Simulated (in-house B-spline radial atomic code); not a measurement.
**Og⁴⁵⁺: binding energies from hole states**

How tightly is each shell of Og⁴⁵⁺ bound, and how much do the other electrons relax when one leaves?

The numbers are computed with in-house B-spline radial atomic code version 1 (Dirac-Hartree-Fock, average of configuration, Fermi nucleus, basis-set limit), except any that are marked as measured or tabulated.

**1. The system**

```
element       : oganesson (Z = 118)
charge        : +45
electrons     : 73
configuration : [Xe] 4f14 5d5
Hamiltonian   : Dirac-Coulomb
nucleus       : Fermi, rms radius 6.135 fm
```

The outer shells:

[Xe] 4f14 5d5
```
[Xe] core
4f [↑↓][↑↓][↑↓][↑↓][↑↓][↑↓][↑↓]
5d [↑ ][↑ ][↑ ][↑ ][↑ ]
```

The boxes draw the filling by Hund's rule, which heavy ions in jj coupling don't follow; these runs average over all states of the configuration.

The configuration is taken from the isoelectronic series, and need not be the lowest at this charge.

Input settings:

```ini
Z = 118
electrons = 73.0
configuration = [Xe] 4f14 5d5
hamiltonian = dirac
method = hf
spin_polarised = False
nucleus = fermi
rms_radius = 6.1351936736526005
mass_number = 295
atomic_mass = 295.216178
speed_of_light = 137.035999084
```

The reference is known from an earlier run: -53736.562735 hartree in all. Up to eight levels, counted from the top:

| orbital | occupation | energy (eV) | <r> (bohr) |
| --- | --- | --- | --- |
| 4d5/2 | 6 | -3462.14 | 0.2471 |
| 4f5/2 | 6 | -2914.14 | 0.2250 |
| 4f7/2 | 8 | -2864.11 | 0.2301 |
| 5s1/2 | 2 | -2537.34 | 0.3920 |
| 5p1/2 | 2 | -2403.04 | 0.3929 |
| 5p3/2 | 4 | -2034.63 | 0.4596 |
| 5d3/2 | 2 | -1836.87 | 0.4659 |
| 5d5/2 | 3 | -1781.10 | 0.4822 |

**2. The 3d3/2 hole**

In configurations, a minus sign after the shell means j = l − 1/2 and a plus sign j = l + 1/2; the count of electrons follows.

Settings: those of step 1 with these lines changed.

```diff
@@ -1,4 +1,4 @@
 Z = 118
-electrons = 73.0
-configuration = [Xe] 4f14 5d5
+electrons = 72.0
+configuration = 1s2 2s2 2p6 3s2 3p6 3d-3 3d+6 4s2 4p6 4d10 4f14 5s2 5p6 5d5
 hamiltonian = dirac
```

From the run's result record (rounded, not every field):

```text
status: converged
scf [iteration, energy, orbital gradient]:
  - [1, -53046.3919687, 11.9]
  - [2, -53359.6628818, 4.09]
  - [3, -53387.040536, 1.38]
  - [4, -53390.6055411, 0.457]
  - [5, -53391.0653347, 0.157]
  - [6, -53391.1129528, 0.00244]
  - [7, -53391.1129665, 0.000145]
  - [8, -53391.1129665, 5.82e-06]
  - [9, -53391.1129665, 7.22e-08]
energy [hartree]: {"total": -53391.1129665, "kinetic": 82167.5597058, "nuclear": -148517.740397, "coulomb": 13620.9189323, "exact_exchange": -661.85120719}
breit [hartree]: {"gaunt": 108.0542, "retardation": -10.61337, "frequency_dependence": -3.206777}
qed [hartree]: {"uehling": -46.85363, "wichmann_kroll": 3.026274}
recoil [hartree]: 0.0443057
orbitals [hartree, bohr; first row names the columns]:
  - ["name", "occ", "eps", "<r>"]
  - ["1s1/2", 2.0, -8255.3763, 0.0088239]
  - ["2s1/2", 2.0, -1788.5491, 0.036106]
  - ["2p1/2", 2.0, -1751.4875, 0.027418]
  - ["2p3/2", 4.0, -1208.199, 0.041933]
  - ["3s1/2", 2.0, -537.90374, 0.096422]
  - ["3p1/2", 2.0, -518.31234, 0.088457]
  - ["3p3/2", 4.0, -384.23058, 0.11396]
  - ["3d3/2", 3.0, -353.45358, 0.097227]
  - ["3d5/2", 6.0, -332.26654, 0.10352]
  - ["4s1/2", 2.0, -203.00215, 0.20551]
  - ["4p1/2", 2.0, -193.1802, 0.20015]
  - ["4p3/2", 4.0, -152.82132, 0.24365]
  - ["4d3/2", 4.0, -137.24286, 0.23358]
  - ["4d5/2", 6.0, -131.10589, 0.24474]
  - ["4f5/2", 6.0, -111.02032, 0.22226]
  - ["4f7/2", 8.0, -109.24479, 0.22699]
  - ["5s1/2", 2.0, -95.953532, 0.38858]
  - ["5p1/2", 2.0, -91.016298, 0.38918]
  - ["5p3/2", 4.0, -77.17076, 0.45477]
  - ["5d3/2", 2.0, -69.880068, 0.46002]
  - ["5d5/2", 3.0, -67.796378, 0.47584]
sum_r [bohr^k]: {"-1": 1260.198, "1": 15.11117, "2": 5.00101}
energy_minus_base [hartree]: 345.449769
```

Run time: 0.72 s. Hardware: 1 thread, shared host.

energy_minus_base is the energy less that of the reference run.

**3. The 3d5/2 hole**

Settings: those of step 2 with these lines changed.

```diff
@@ -2,3 +2,3 @@
 electrons = 72.0
-configuration = 1s2 2s2 2p6 3s2 3p6 3d-3 3d+6 4s2 4p6 4d10 4f14 5s2 5p6 5d5
+configuration = 1s2 2s2 2p6 3s2 3p6 3d-4 3d+5 4s2 4p6 4d10 4f14 5s2 5p6 5d5
 hamiltonian = dirac
```

From the record:

```text
status: converged
scf [iteration, energy, orbital gradient]:
  - [1, -53068.065267, 11.8]
  - [2, -53380.8420953, 4.05]
  - [3, -53408.0595202, 1.36]
  - [4, -53411.6053373, 0.453]
  - [5, -53412.0631385, 0.152]
  - [6, -53412.1104647, 0.00249]
  - [7, -53412.1104779, 0.000142]
  - [8, -53412.110478, 5.79e-06]
  - [9, -53412.110478, 7.17e-08]
energy [hartree]: {"total": -53412.1104779, "kinetic": 82232.3601193, "nuclear": -148615.098931, "coulomb": 13633.099846, "exact_exchange": -662.471512742}
breit [hartree]: {"gaunt": 108.3439, "retardation": -10.6192, "frequency_dependence": -3.192061}
qed [hartree]: {"uehling": -46.85016, "wichmann_kroll": 3.026071}
recoil [hartree]: 0.04424296
orbitals [hartree, bohr; first row names the columns]:
  - ["name", "occ", "eps", "<r>"]
  - ["1s1/2", 2.0, -8254.5302, 0.0088239]
  - ["2s1/2", 2.0, -1787.8602, 0.036109]
  - ["2p1/2", 2.0, -1750.9689, 0.027428]
  - ["2p3/2", 4.0, -1207.3426, 0.041933]
  - ["3s1/2", 2.0, -537.667, 0.096447]
  - ["3p1/2", 2.0, -518.72774, 0.088474]
  - ["3p3/2", 4.0, -383.80334, 0.11402]
  - ["3d3/2", 4.0, -353.33519, 0.096887]
  - ["3d5/2", 5.0, -331.97678, 0.10398]
  - ["4s1/2", 2.0, -202.95462, 0.20555]
  - ["4p1/2", 2.0, -193.18832, 0.20016]
  - ["4p3/2", 4.0, -152.76646, 0.24372]
  - ["4d3/2", 4.0, -137.31581, 0.23385]
  - ["4d5/2", 6.0, -131.0008, 0.24454]
  - ["4f5/2", 6.0, -111.14828, 0.22199]
  - ["4f7/2", 8.0, -109.13093, 0.22729]
  - ["5s1/2", 2.0, -95.939631, 0.38864]
  - ["5p1/2", 2.0, -91.014276, 0.38921]
  - ["5p3/2", 4.0, -77.15319, 0.45487]
  - ["5d3/2", 2.0, -69.897447, 0.45991]
  - ["5d5/2", 3.0, -67.764392, 0.47607]
sum_r [bohr^k]: {"-1": 1261.023, "1": 15.1083, "2": 5.001877}
energy_minus_base [hartree]: 324.452257
```

Wall time 0.73 s (1 thread, shared host).

**4. The 4s hole**

Settings: those of step 3 with these lines changed.

```diff
@@ -2,3 +2,3 @@
 electrons = 72.0
-configuration = 1s2 2s2 2p6 3s2 3p6 3d-4 3d+5 4s2 4p6 4d10 4f14 5s2 5p6 5d5
+configuration = 1s2 2s2 2p6 3s2 3p6 3d10 4s1 4p6 4d10 4f14 5s2 5p6 5d5
 hamiltonian = dirac
```

From the record:

```text
status: converged
scf [iteration, energy, orbital gradient]:
  - [1, -53211.0898935, 11.6]
  - [2, -53509.4267049, 4.11]
  - [3, -53534.4557803, 1.45]
  - [4, -53537.7230963, 0.51]
  - [5, -53538.1488852, 0.142]
  - [6, -53538.1921179, 0.00215]
  - [7, -53538.1921278, 0.000133]
  - [8, -53538.1921278, 6.65e-06]
  - [9, -53538.1921278, 8.21e-08]
energy [hartree]: {"total": -53538.1921278, "kinetic": 82170.1148212, "nuclear": -148772.127585, "coulomb": 13729.9252879, "exact_exchange": -666.104651533}
breit [hartree]: {"gaunt": 108.6053, "retardation": -10.66892, "frequency_dependence": -3.213285}
qed [hartree]: {"uehling": -46.57983, "wichmann_kroll": 3.0105}
recoil [hartree]: 0.04372265
orbitals [hartree, bohr; first row names the columns]:
  - ["name", "occ", "eps", "<r>"]
  - ["1s1/2", 2.0, -8251.5379, 0.0088236]
  - ["2s1/2", 2.0, -1784.2107, 0.036116]
  - ["2p1/2", 2.0, -1747.444, 0.027426]
  - ["2p3/2", 4.0, -1203.9453, 0.04195]
  - ["3s1/2", 2.0, -535.22435, 0.096669]
  - ["3p1/2", 2.0, -516.07386, 0.088635]
  - ["3p3/2", 4.0, -382.04697, 0.11425]
  - ["3d3/2", 4.0, -350.76363, 0.097193]
  - ["3d5/2", 6.0, -329.64534, 0.10391]
  - ["4s1/2", 1.0, -202.4074, 0.20659]
  - ["4p1/2", 2.0, -192.09202, 0.20081]
  - ["4p3/2", 4.0, -152.03279, 0.24463]
  - ["4d3/2", 4.0, -136.66029, 0.23486]
  - ["4d5/2", 6.0, -130.47224, 0.24585]
  - ["4f5/2", 6.0, -110.57047, 0.22337]
  - ["4f7/2", 8.0, -108.69918, 0.2284]
  - ["5s1/2", 2.0, -95.689184, 0.38908]
  - ["5p1/2", 2.0, -90.815021, 0.39001]
  - ["5p3/2", 4.0, -76.986566, 0.45573]
  - ["5d3/2", 2.0, -69.729053, 0.461]
  - ["5d5/2", 3.0, -67.622727, 0.47705]
sum_r [bohr^k]: {"-1": 1262.344, "1": 15.05531, "2": 4.996531}
energy_minus_base [hartree]: 198.370608
```

Wall time 0.72 s (1 thread, shared host).

**5. The 4p1/2 hole**

Settings: those of step 4 with these lines changed.

```diff
@@ -2,3 +2,3 @@
 electrons = 72.0
-configuration = 1s2 2s2 2p6 3s2 3p6 3d10 4s1 4p6 4d10 4f14 5s2 5p6 5d5
+configuration = 1s2 2s2 2p6 3s2 3p6 3d10 4s2 4p-1 4p+4 4d10 4f14 5s2 5p6 5d5
 hamiltonian = dirac
```

From the record:

```text
status: converged
scf [iteration, energy, orbital gradient]:
  - [1, -53220.3989637, 11.6]
  - [2, -53519.3587734, 4.08]
  - [3, -53544.3538659, 1.44]
  - [4, -53547.622794, 0.508]
  - [5, -53548.0498146, 0.141]
  - [6, -53548.0929781, 0.00213]
  - [7, -53548.0929883, 0.000123]
  - [8, -53548.0929883, 6.35e-06]
  - [9, -53548.0929883, 8.41e-08]
energy [hartree]: {"total": -53548.0929883, "kinetic": 82176.8587715, "nuclear": -148782.605021, "coulomb": 13724.218309, "exact_exchange": -666.565047976}
breit [hartree]: {"gaunt": 108.3591, "retardation": -10.66514, "frequency_dependence": -3.234255}
qed [hartree]: {"uehling": -46.73526, "wichmann_kroll": 3.017424}
recoil [hartree]: 0.04442559
orbitals [hartree, bohr; first row names the columns]:
  - ["name", "occ", "eps", "<r>"]
  - ["1s1/2", 2.0, -8252.1863, 0.0088232]
  - ["2s1/2", 2.0, -1784.5727, 0.03611]
  - ["2p1/2", 2.0, -1747.5377, 0.027429]
  - ["2p3/2", 4.0, -1204.1719, 0.041948]
  - ["3s1/2", 2.0, -535.49499, 0.096583]
  - ["3p1/2", 2.0, -516.00637, 0.088708]
  - ["3p3/2", 4.0, -382.18078, 0.11425]
  - ["3d3/2", 4.0, -350.82115, 0.097168]
  - ["3d5/2", 6.0, -329.75742, 0.1039]
  - ["4s1/2", 2.0, -201.97164, 0.20613]
  - ["4p1/2", 1.0, -192.60958, 0.20132]
  - ["4p3/2", 4.0, -152.27312, 0.24442]
  - ["4d3/2", 4.0, -136.46399, 0.23501]
  - ["4d5/2", 6.0, -130.57517, 0.24573]
  - ["4f5/2", 6.0, -110.51927, 0.22335]
  - ["4f7/2", 8.0, -108.76224, 0.22832]
  - ["5s1/2", 2.0, -95.758166, 0.3893]
  - ["5p1/2", 2.0, -90.752724, 0.38971]
  - ["5p3/2", 4.0, -77.018684, 0.45562]
  - ["5d3/2", 2.0, -69.712063, 0.46102]
  - ["5d5/2", 3.0, -67.63899, 0.47697]
sum_r [bohr^k]: {"-1": 1262.439, "1": 15.05797, "2": 4.996786}
energy_minus_base [hartree]: 188.469747
```

Run time: 0.74 s. Hardware: 1 thread, shared host.

**6. The 4p3/2 hole**

Settings: those of step 5 with these lines changed.

```diff
@@ -2,3 +2,3 @@
 electrons = 72.0
-configuration = 1s2 2s2 2p6 3s2 3p6 3d10 4s2 4p-1 4p+4 4d10 4f14 5s2 5p6 5d5
+configuration = 1s2 2s2 2p6 3s2 3p6 3d10 4s2 4p-2 4p+3 4d10 4f14 5s2 5p6 5d5
 hamiltonian = dirac
```

From the record:

```text
status: converged
scf [iteration, energy, orbital gradient]:
  - [1, -53266.3747609, 11.6]
  - [2, -53559.78018, 3.63]
  - [3, -53584.1555126, 1.23]
  - [4, -53587.3390458, 0.429]
  - [5, -53587.7546745, 0.135]
  - [6, -53587.7967144, 0.00215]
  - [7, -53587.7967246, 0.000117]
  - [8, -53587.7967246, 6.15e-06]
  - [9, -53587.7967246, 9.88e-08]
energy [hartree]: {"total": -53587.7967246, "kinetic": 82373.0221706, "nuclear": -149047.158407, "coulomb": 13754.7566184, "exact_exchange": -668.417106229}
breit [hartree]: {"gaunt": 108.7507, "retardation": -10.6729, "frequency_dependence": -3.153874}
qed [hartree]: {"uehling": -46.83282, "wichmann_kroll": 3.024787}
recoil [hartree]: 0.04383313
orbitals [hartree, bohr; first row names the columns]:
  - ["name", "occ", "eps", "<r>"]
  - ["1s1/2", 2.0, -8250.6521, 0.0088236]
  - ["2s1/2", 2.0, -1783.6938, 0.036114]
  - ["2p1/2", 2.0, -1746.8032, 0.027427]
  - ["2p3/2", 4.0, -1203.3215, 0.041955]
  - ["3s1/2", 2.0, -534.84483, 0.09662]
  - ["3p1/2", 2.0, -515.57962, 0.088646]
  - ["3p3/2", 4.0, -381.54075, 0.1144]
  - ["3d3/2", 4.0, -350.27479, 0.097221]
  - ["3d5/2", 6.0, -329.14915, 0.10394]
  - ["4s1/2", 2.0, -201.72685, 0.20614]
  - ["4p1/2", 2.0, -192.0849, 0.2009]
  - ["4p3/2", 3.0, -152.08017, 0.24536]
  - ["4d3/2", 4.0, -136.48777, 0.23506]
  - ["4d5/2", 6.0, -130.17235, 0.24608]
  - ["4f5/2", 6.0, -110.33187, 0.22375]
  - ["4f7/2", 8.0, -108.4269, 0.22876]
  - ["5s1/2", 2.0, -95.663092, 0.38973]
  - ["5p1/2", 2.0, -90.748144, 0.39033]
  - ["5p3/2", 4.0, -76.927071, 0.45538]
  - ["5d3/2", 2.0, -69.682336, 0.46135]
  - ["5d5/2", 3.0, -67.572005, 0.47741]
sum_r [bohr^k]: {"-1": 1264.684, "1": 15.02933, "2": 4.985097}
energy_minus_base [hartree]: 148.766011
```

It took 0.69 s on 1 thread, shared host.

**7. The 4d3/2 hole**

Settings: those of step 6 with these lines changed.

```diff
@@ -2,3 +2,3 @@
 electrons = 72.0
-configuration = 1s2 2s2 2p6 3s2 3p6 3d10 4s2 4p-2 4p+3 4d10 4f14 5s2 5p6 5d5
+configuration = 1s2 2s2 2p6 3s2 3p6 3d10 4s2 4p6 4d-3 4d+6 4f14 5s2 5p6 5d5
 hamiltonian = dirac
```

From the record:

```text
status: converged
scf [iteration, energy, orbital gradient]:
  - [1, -53283.4606385, 11.1]
  - [2, -53575.9407017, 3.11]
  - [3, -53599.8620367, 1.09]
  - [4, -53603.0028385, 0.402]
  - [5, -53603.4172506, 0.115]
  - [6, -53603.4582652, 0.0023]
  - [7, -53603.458275, 0.000133]
  - [8, -53603.4582751, 5.62e-06]
  - [9, -53603.4582751, 8.74e-08]
energy [hartree]: {"total": -53603.4582751, "kinetic": 82391.5594156, "nuclear": -149075.297418, "coulomb": 13749.4616686, "exact_exchange": -669.181940922}
breit [hartree]: {"gaunt": 108.847, "retardation": -10.70414, "frequency_dependence": -3.205316}
qed [hartree]: {"uehling": -46.83317, "wichmann_kroll": 3.024975}
recoil [hartree]: 0.04389782
orbitals [hartree, bohr; first row names the columns]:
  - ["name", "occ", "eps", "<r>"]
  - ["1s1/2", 2.0, -8250.505, 0.0088238]
  - ["2s1/2", 2.0, -1783.8352, 0.036115]
  - ["2p1/2", 2.0, -1746.7947, 0.027428]
  - ["2p3/2", 4.0, -1203.5424, 0.041953]
  - ["3s1/2", 2.0, -535.03202, 0.096605]
  - ["3p1/2", 2.0, -515.68815, 0.088646]
  - ["3p3/2", 4.0, -381.75032, 0.11429]
  - ["3d3/2", 4.0, -350.31993, 0.097315]
  - ["3d5/2", 6.0, -329.32735, 0.10393]
  - ["4s1/2", 2.0, -201.98464, 0.20617]
  - ["4p1/2", 2.0, -191.91, 0.20085]
  - ["4p3/2", 4.0, -152.12065, 0.24457]
  - ["4d3/2", 3.0, -136.55334, 0.23452]
  - ["4d5/2", 6.0, -130.41238, 0.24596]
  - ["4f5/2", 6.0, -110.22894, 0.2236]
  - ["4f7/2", 8.0, -108.54932, 0.22868]
  - ["5s1/2", 2.0, -95.703538, 0.38954]
  - ["5p1/2", 2.0, -90.738529, 0.39036]
  - ["5p3/2", 4.0, -76.976389, 0.45588]
  - ["5d3/2", 2.0, -69.649712, 0.462]
  - ["5d5/2", 3.0, -67.596683, 0.47727]
sum_r [bohr^k]: {"-1": 1264.922, "1": 15.03492, "2": 4.986766}
energy_minus_base [hartree]: 133.10446
```

Wall time 0.68 s (1 thread, shared host).

**8. The 4d5/2 hole**

Settings: those of step 7 with these lines changed.

```diff
@@ -2,3 +2,3 @@
 electrons = 72.0
-configuration = 1s2 2s2 2p6 3s2 3p6 3d10 4s2 4p6 4d-3 4d+6 4f14 5s2 5p6 5d5
+configuration = 1s2 2s2 2p6 3s2 3p6 3d10 4s2 4p6 4d-4 4d+5 4f14 5s2 5p6 5d5
 hamiltonian = dirac
```

From the record:

```text
status: converged
scf [iteration, energy, orbital gradient]:
  - [1, -53290.6093439, 11.5]
  - [2, -53582.0945969, 3.29]
  - [3, -53605.9682205, 1.11]
  - [4, -53609.0974052, 0.39]
  - [5, -53609.509274, 0.121]
  - [6, -53609.5502341, 0.0022]
  - [7, -53609.5502439, 0.000131]
  - [8, -53609.5502439, 5.55e-06]
  - [9, -53609.5502439, 8.6e-08]
energy [hartree]: {"total": -53609.550244, "kinetic": 82410.4828081, "nuclear": -149107.061314, "coulomb": 13756.568384, "exact_exchange": -669.540122348}
breit [hartree]: {"gaunt": 108.9245, "retardation": -10.70496, "frequency_dependence": -3.200699}
qed [hartree]: {"uehling": -46.83208, "wichmann_kroll": 3.024911}
recoil [hartree]: 0.04388078
orbitals [hartree, bohr; first row names the columns]:
  - ["name", "occ", "eps", "<r>"]
  - ["1s1/2", 2.0, -8250.2294, 0.0088238]
  - ["2s1/2", 2.0, -1783.6091, 0.036116]
  - ["2p1/2", 2.0, -1746.6178, 0.02743]
  - ["2p3/2", 4.0, -1203.2735, 0.041954]
  - ["3s1/2", 2.0, -534.8941, 0.096611]
  - ["3p1/2", 2.0, -515.58836, 0.088646]
  - ["3p3/2", 4.0, -381.6087, 0.11429]
  - ["3d3/2", 4.0, -350.30606, 0.097215]
  - ["3d5/2", 6.0, -329.12445, 0.10404]
  - ["4s1/2", 2.0, -201.91379, 0.2062]
  - ["4p1/2", 2.0, -192.13549, 0.20093]
  - ["4p3/2", 4.0, -151.92213, 0.24466]
  - ["4d3/2", 4.0, -136.52912, 0.23505]
  - ["4d5/2", 5.0, -130.33176, 0.24576]
  - ["4f5/2", 6.0, -110.33693, 0.22375]
  - ["4f7/2", 8.0, -108.35982, 0.22873]
  - ["5s1/2", 2.0, -95.679892, 0.38963]
  - ["5p1/2", 2.0, -90.752506, 0.3903]
  - ["5p3/2", 4.0, -76.949941, 0.45602]
  - ["5d3/2", 2.0, -69.683216, 0.46135]
  - ["5d5/2", 3.0, -67.550464, 0.47783]
sum_r [bohr^k]: {"-1": 1265.191, "1": 15.02775, "2": 4.983533}
energy_minus_base [hartree]: 127.012491
```

Run time: 0.74 s. Hardware: 1 thread, shared host.

Radial density 4πr²n(r) and radial functions P(r) = rR(r):

| r (bohr) | 4πr²n | 4d5/2 | 5d5/2 |
| --- | --- | --- | --- |
| 0.000986 | 104.5 | 0.0001 | 0.0001 |
| 0.00146 | 142.8 | 0.0003 | 0.0002 |
| 0.00216 | 183.7 | 0.0010 | 0.0006 |
| 0.00319 | 217.5 | 0.0029 | 0.0018 |
| 0.00472 | 231.3 | 0.0083 | 0.0051 |
| 0.00698 | 217.0 | 0.0235 | 0.0144 |
| 0.0103 | 190.8 | 0.0635 | 0.0388 |
| 0.0153 | 193.4 | 0.1636 | 0.0997 |
| 0.0226 | 231.6 | 0.3799 | 0.2306 |
| 0.0334 | 232.5 | 0.7703 | 0.4633 |
| 0.0494 | 199.6 | 1.2613 | 0.7415 |
| 0.0730 | 238.6 | 1.4148 | 0.7741 |
| 0.108 | 208.3 | 0.5192 | 0.1305 |
| 0.160 | 173.9 | -1.3177 | -0.9175 |
| 0.236 | 163.2 | -2.2907 | -0.7908 |
| 0.350 | 70.93 | -1.4059 | 0.9830 |
| 0.517 | 35.89 | -0.3174 | 1.7161 |
| 0.765 | 3.257 | -0.0191 | 0.6537 |
| 1.13 | 0.01633 | -0.0002 | 0.0540 |
| 1.67 | 1.266e-06 | 0.0000 | 0.0005 |

On the record's full grid the radial density has clear maxima near r = 0.0047, 0.028, 0.089, 0.19 bohr.

**9. Binding energies**

| hole | ΔSCF (eV) | −ε of the parent (eV) | −ε less ΔSCF (eV) |
| --- | --- | --- | --- |
| 3d3/2 | 9400.17 | 9427.42 | 27.26 |
| 3d5/2 | 8828.80 | 8854.03 | 25.24 |
| 4s | 5397.94 | 5406.28 | 8.34 |
| 4p1/2 | 5128.52 | 5137.43 | 8.90 |
| 4p3/2 | 4048.13 | 4054.01 | 5.88 |
| 4d3/2 | 3621.96 | 3628.61 | 6.65 |
| 4d5/2 | 3456.19 | 3462.14 | 5.95 |

**Reading.** Relaxation of the remaining electrons brings each binding energy under −ε, by 27.3 eV for 3d3/2 and 5.95 eV for 4d5/2. The spin-orbit splitting of the 3d hole is 571.37 eV. Two partly filled shells share a symmetry and can mix in the average, which may lower the energy, in these hole states: 3d3/2; 3d5/2; 4d3/2; 4d5/2. Values are for the free ion, measured from the vacuum level.
